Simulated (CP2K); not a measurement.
# CH5ClSn (SMILES [CH3][SnH2][Cl]) at GFN1-xTB

Aim: the energy change on altering one bond length of CH5ClSn at GFN1-xTB, from 2 runs. 

Program for the calculation: CP2K 2026.2.

2 further runs of the same task are left out: 2 that didn't finish.

## (1) The system as given

CH5ClSn: 8 atoms, total charge 0, spin state singlet. As SMILES, `[CH3][SnH2][Cl]`. Geometry: relaxed at PBE0-D4/def2-TZVP.

Bond lengths: C1–Sn2 2.127 Å, Sn2–Cl3 2.342 Å, C1–H4 1.089 Å, C1–H5 1.091 Å, C1–H6 1.089 Å, Sn2–H7 1.705 Å, Sn2–H8 1.705 Å. Some angles: C1–Sn2–Cl3 105.7°, C1–Sn2–H7 113.7°, C1–Sn2–H8 113.6°, Cl3–Sn2–H7 105.5°, Cl3–Sn2–H8 105.5°, Sn2–C1–H4 109.2°, Sn2–C1–H5 110.1°, Sn2–C1–H6 109.3°, H7–Sn2–H8 111.9°, H4–C1–H5 109.4°.

## (2) Energy and gradient at GFN1-xTB

The input, molecule.xyz:

```xyz
8

C     -0.881000     0.739200    -0.218100
Sn     0.578800    -0.747400     0.208400
Cl     2.652800     0.282900    -0.142700
H     -0.759300     1.077400    -1.246500
H     -1.883200     0.329400    -0.087500
H     -0.743800     1.582700     0.457600
H      0.588400    -1.249400     1.837900
H      0.539400    -2.072000    -0.864700
```

The input, run.inp:

```
&GLOBAL
 PROJECT_NAME run
 RUN_TYPE ENERGY_FORCE
 PRINT_LEVEL MEDIUM
&END GLOBAL

&FORCE_EVAL
 METHOD QUICKSTEP
 &DFT
  CHARGE 0
  MULTIPLICITY 1
  &QS
   METHOD XTB
   EPS_DEFAULT 1.0E-10
   &XTB
    GFN_TYPE 1
    CHECK_ATOMIC_CHARGES F
   &END XTB
  &END QS
  # cluster boundary conditions
  &POISSON
   PERIODIC NONE
   POISSON_SOLVER ANALYTIC
  &END POISSON
  # self-consistent field
  &SCF
   SCF_GUESS ATOMIC
   EPS_SCF 1.0E-07
   MAX_SCF 50
   &OT ON
    MINIMIZER DIIS
    PRECONDITIONER FULL_SINGLE_INVERSE
   &END OT
   &OUTER_SCF
    EPS_SCF 1.0E-07
    MAX_SCF 8
   &END OUTER_SCF
  &END SCF
  # extra output
  &PRINT
   &MOMENTS
    PERIODIC F
    REFERENCE COM
    MAX_MOMENT 1
   &END MOMENTS
   &MO_CUBES
    NLUMO 3
    NHOMO -1
    WRITE_CUBE F
   &END MO_CUBES
   &HIRSHFELD OFF
   &END HIRSHFELD
  &END PRINT
 &END DFT
 # atoms, cell and kinds
 &SUBSYS
  &CELL
   ABC [angstrom] 14.5 13.7 13.1
   PERIODIC NONE
  &END CELL
  &TOPOLOGY
   COORD_FILE_NAME molecule.xyz
   COORD_FILE_FORMAT XYZ
   &CENTER_COORDINATES
   &END CENTER_COORDINATES
  &END TOPOLOGY
 &END SUBSYS
 # extra output
 &PRINT
  &FORCES ON
  &END FORCES
 &END PRINT
&END FORCE_EVAL
```

Run with:

```sh
$ OMP_NUM_THREADS=1 cp2k.psmp run.inp > run.out
```

What it wrote:

```text
CP2K| version string:                                       CP2K version 2026.2
[...]
 GLOBAL| Method name                                                        CP2K
[...]
 GLOBAL| Run type                                                   ENERGY_FORCE
[...]
                             - Atoms:                                          8
[...]
                             - Spherical basis functions:                     32
[...]
 Number of electrons:                                                         20
[...]
     1 OT DIIS     0.80E-01    0.0     0.01683105       -11.5583085212 -1.16E+01
[...]
    13 OT DIIS     0.80E-01    0.0     0.00000004       -11.5641861474 -7.19E-13
  *** SCF run converged in    13 steps ***
[...]
 TB_DIPOLE| Moment [Debye]         -2.28438046      -1.03360214       0.35583341
 TB_DIPOLE| Derivative [a.u.]       0.00000000       0.00000000       0.00000000
[...]
 ENERGY| Total FORCE_EVAL ( QS ) energy [hartree]            -11.564186147392592
 FORCES| Atomic forces [hartree/bohr]
 FORCES|   Atom     x               y               z               |f|
 FORCES|      1 -5.04708465E-03  5.70432270E-03 -1.63402996E-03   7.78989183E-03
 FORCES|      2  5.14797835E-03 -7.79117303E-03  2.26420613E-03   9.60888587E-03
 FORCES|      3 -3.37962930E-03 -2.69804042E-03  8.83908451E-04   4.41391102E-03
 FORCES|      4 -1.65894376E-03 -5.05689180E-04  4.17695315E-03   4.52269317E-03
 FORCES|      5  4.75821672E-03  1.97102046E-03 -6.23378753E-04   5.18788483E-03
 FORCES|      6 -1.70397618E-03 -2.72784239E-03 -3.20942742E-03   4.54368609E-03
 FORCES|      7  8.26528882E-04  1.12983385E-03 -7.12908374E-03   7.26522604E-03
 FORCES|      8  1.05690994E-03  4.91756801E-03  5.27085214E-03   7.28569942E-03
 FORCES| Sum     9.73613551E-17  1.04083409E-16  2.95770353E-16
 FORCES| Total atomic force                                       3.28317972E-16
[...]
```

Wall time 0.34 s (1 thread of Arm Neoverse V2, shared host).

## (3) The distorted shape at the same level

The input, molecule.xyz:

```xyz
8

C     -1.295770     0.533155    -0.147885
Sn     0.164030    -0.953445     0.278615
Cl     2.652800     0.282900    -0.142700
H     -1.174070     0.871355    -1.176285
H     -2.297970     0.123355    -0.017285
H     -1.158570     1.376655     0.527815
H      0.173630    -1.455445     1.908115
H      0.124630    -2.278045    -0.794485
```

The input, run.inp:

```
&GLOBAL
    PROJECT_NAME run
    RUN_TYPE ENERGY_FORCE
    PRINT_LEVEL MEDIUM
&END

&FORCE_EVAL
    METHOD Quickstep
    &DFT
        &QS
            METHOD XTB
            EPS_DEFAULT 1.0E-10
            &XTB
                GFN_TYPE 1
                CHECK_ATOMIC_CHARGES F
            &END
        &END
        &POISSON
            PERIODIC NONE
            POISSON_SOLVER ANALYTIC
        &END
        &SCF
            SCF_GUESS ATOMIC
            EPS_SCF 1.0E-07
            MAX_SCF 50
            &OT
                MINIMIZER DIIS
                PRECONDITIONER FULL_SINGLE_INVERSE
            &END
            &OUTER_SCF
                EPS_SCF 1.0E-07
                MAX_SCF 8
            &END
        &END
        &PRINT
            &MOMENTS
                PERIODIC F
                REFERENCE COM
                MAX_MOMENT 1
            &END
            &MO_CUBES
                NLUMO 3
                NHOMO -1
                WRITE_CUBE F
            &END
            &HIRSHFELD OFF
            &END
        &END
    &END
    &SUBSYS
        &CELL
            ABC 15 13.7 13.1
            PERIODIC NONE
        &END
        &TOPOLOGY
            COORD_FILE_NAME molecule.xyz
            COORD_FILE_FORMAT XYZ
            &CENTER_COORDINATES
            &END
        &END
    &END
    &PRINT
        &FORCES ON
        &END
    &END
&END
```

Run with:

```sh
$ OMP_NUM_THREADS=1 cp2k.psmp -i run.inp > run.out 2>&1
```

What it wrote:

```text
CP2K| version string:                                       CP2K version 2026.2
[...]
 GLOBAL| Method name                                                        CP2K
[...]
 GLOBAL| Run type                                                   ENERGY_FORCE
[...]
                             - Atoms:                                          8
[...]
                             - Spherical basis functions:                     32
[...]
 Number of electrons:                                                         20
[...]
     1 OT DIIS     0.80E-01    0.0     0.03271564       -11.5114658100 -1.15E+01
[...]
    14 OT DIIS     0.80E-01    0.0     0.00000010       -11.5315075225 -1.30E-12
  *** SCF run converged in    14 steps ***
[...]
 TB_DIPOLE| Moment [Debye]         -4.94055938      -1.98063620       0.69172711
 TB_DIPOLE| Derivative [a.u.]       0.00000000       0.00000000       0.00000000
[...]
 ENERGY| Total FORCE_EVAL ( QS ) energy [hartree]            -11.531507522463512
 FORCES| Atomic forces [hartree/bohr]
 FORCES|   Atom     x               y               z               |f|
 FORCES|      1 -4.61508470E-03  1.09747910E-02 -3.22782461E-03   1.23354730E-02
 FORCES|      2  4.53214722E-02  1.29033910E-02 -4.76439559E-03   4.73627787E-02
 FORCES|      3 -4.90784617E-02 -2.49487192E-02  8.48182393E-03   5.57052540E-02
 FORCES|      4 -1.65187688E-03 -3.19960611E-04  4.23972399E-03   4.56139579E-03
 FORCES|      5  5.74596850E-03 -2.32962987E-04  1.25177100E-05   5.75070278E-03
 FORCES|      6 -1.67461387E-03 -2.62230653E-03 -3.35946838E-03   4.57895741E-03
 FORCES|      7  2.90525828E-03  9.63201452E-04 -4.47702566E-03   5.42328696E-03
 FORCES|      8  3.04733812E-03  3.28256588E-03  3.09464861E-03   5.44411227E-03
 FORCES| Sum     1.56125113E-17 -9.88792381E-17  2.65846373E-16
 FORCES| Total atomic force                                       2.84068914E-16
[...]
```

Run time: 0.34 s. Hardware: 1 thread of Arm Neoverse V2, shared host.

## (4) Summary of results

Level: GFN1-xTB.

| quantity | value |
| --- | --- |
| first shape: total energy | -11.56419 Eh |
| first shape: dipole moment (from atomic charges alone) | 2.53 D |
| first shape: HOMO energy | -12.20 eV |
| first shape: dispersion energy | -6.22 kJ/mol |
| first shape: largest force on an atom | 0.494 eV/Å |
| distorted shape: total energy | -11.53151 Eh |
| distorted shape: dipole moment (from atomic charges alone) | 5.37 D |
| distorted shape: HOMO energy | -11.91 eV |
| distorted shape: dispersion energy | -5.97 kJ/mol |
| distorted shape: largest force on an atom | 2.864 eV/Å |
| energy change with the Sn2–Cl3 bond stretched from 2.342 to 2.811 Å | 0.889 eV |

What this shows: With the Sn2–Cl3 bond stretched from 2.342 to 2.811 Å the energy rises by 0.89 eV (20.5 kcal/mol). The first shape isn't relaxed at this level, so the change isn't measured from a minimum. The largest force (first shape) is 0.49 eV/Å: the shape isn't a stationary point for this species at this level. The dipole (first shape) comes from point charges on the atoms alone, without atomic dipoles, so it is partial. The dipole (distorted shape) comes from point charges on the atoms alone, without atomic dipoles, so it is partial.
